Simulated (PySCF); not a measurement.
# CuF (fluorocopper) at 6 levels

We compute a comparison of 6 runs (HF/3-21G, B3LYP/6-31G*, M06-2X/def2-TZVPP, PBE0/def2-TZVPP, r2SCAN/def2-TZVPP, wB97X/def2-TZVPP) of CuF (fluorocopper). 

Program for the calculation: PySCF 2.14.0.

1 further run of the same task is left out (set aside as unsound or not needed).

**1. Starting point**

CuF: 2 atoms, total charge 0, spin state singlet. SMILES: `[F][Cu]`. The F1–Cu2 distance was set to 2.647 Å, away from the relaxed value.

Bond lengths: F1–Cu2 2.647 Å.

**2. The energy at HF/3-21G (run 1)**

File job.py:

```python
from pyscf import gto

mol = gto.M(
    atom=[
    ('F', (1.501988, -0.537869, 0.754144)),
    ('Cu', (-0.751010, 0.268940, -0.377080)),
],
    basis='3-21g',
    verbose=3,
    max_memory=1860,
)

mf = mol.RHF()
mf.conv_tol = 1e-10
mf.kernel()
if not mf.converged:
    mf = mf.newton().run(mf.mo_coeff, mf.mo_occ)

etot = mf.e_tot
print('Final energy', etot)
```

Command:

```bash
$ OMP_NUM_THREADS=1 python job.py
```

The log of the run:

```text
converged SCF energy = -1729.38216697717
Final energy -1729.382166977169
```

Run time: 0.62 s. Hardware: 1 thread of Arm Neoverse V2, shared host; peak memory 0.12 GiB.

**3. The energy at B3LYP/6-31G(d) (spherical functions) (run 2)**

File calc.py:

```python
from pyscf import gto, dft

system = gto.M(
    atom='''
F      1.501988    -0.537869     0.754144
Cu    -0.751010     0.268940    -0.377080
''',
    verbose=3,
    charge=0,
    basis='6-31g*',
    spin=0,
    max_memory=1860,
)

mf = dft.RKS(system, xc='b3lyp')
mf.conv_tol = 1e-10
mf.grids.level = 5
mf.kernel()
if not mf.converged:
    mf = mf.newton().run(mf.mo_coeff, mf.mo_occ)

etot = mf.e_tot
print(f'total energy: {etot:.8f} hartree')
```

Command:

```bash
$ OMP_NUM_THREADS=1 python calc.py
```

The log of the run:

```text
converged SCF energy = -1739.92649023256
total energy: -1739.92649023 hartree
```

It took 9 s on 1 thread of Arm Neoverse V2, shared host; peak memory 0.25 GiB.

Runs 3 to 5 aren't shown in full; the table further down has their settings and results.

**4. A single-point energy at wB97X/def2-TZVPP (run 6)**

File geometry.xyz:

```xyz
2
CuF
F      1.501988    -0.537869     0.754144
Cu    -0.751010     0.268940    -0.377080
```

File input.py:

```python
from pyscf import gto, dft

system = gto.M(
    atom='geometry.xyz',
    basis='def2-tzvpp',
    max_memory=1860,
    verbose=4,
    charge=0,
)

mf = dft.RKS(system, xc='wb97x')
mf.grids.level = 5
mf.conv_tol = 1e-10
mf.kernel()
if not mf.converged:
    mf = mf.newton().run(mf.mo_coeff, mf.mo_occ)

energy = mf.e_tot
print('E = %.10f Eh' % energy)
```

Command:

```bash
$ OMP_NUM_THREADS=1 python input.py
```

The log of the run:

```text
PySCF version 2.14.0

[... 50 lines left out ...]
WARN: HOMO -0.0518238897836662 == LUMO -0.0518235430998787
[... 30 lines left out ...]
converged SCF energy = -1740.34192121209
E = -1740.3419212121 Eh
```

It took 15 s on 1 thread of Arm Neoverse V2, shared host; peak memory 0.47 GiB.

**5. Overview of the runs**

```csv
run,level,integration grid,energy (Eh),dipole moment (D),HOMO energy (eV),LUMO energy (eV),wall time
1,HF/3-21G,–,-1729.382167,10.34,-6.56,-0.06,0.62 s
2,B3LYP/6-31G* (spherical functions),5,-1739.926490,6.63,-6.22,-4.10,9 s
3,M06-2X/def2-TZVPP,5,-1740.245531,9.13,-8.62,-3.71,16 s
4,PBE0/def2-TZVPP,5,-1739.987446,8.29,-7.10,-4.21,8.7 s
5,r2SCAN/def2-TZVPP,5,-1740.267318,7.61,-5.90,-4.88,18 s
6,wB97X/def2-TZVPP,5,-1740.341921,8.93,-9.38,-2.28,15 s
```

**6. What came out**

```
            quantity           value
 run 6: total energy  -1740.34192 Eh
run 6: dipole moment          8.93 D
  run 6: HOMO energy        -9.38 eV
  run 6: LUMO energy        -2.28 eV
run 6: HOMO–LUMO gap         7.10 eV
```

**Reading.** The dipole moment (its size) runs from 6.63 D (B3LYP/6-31G*) to 10.34 D (HF/3-21G). The two ends differ in method and basis. The HOMO–LUMO gap runs from 1.02 eV (r2SCAN/def2-TZVPP) to 7.10 eV (wB97X/def2-TZVPP). Totals of different functionals can't be ranked against each other. All runs together took 68 s, the longest 18 s.
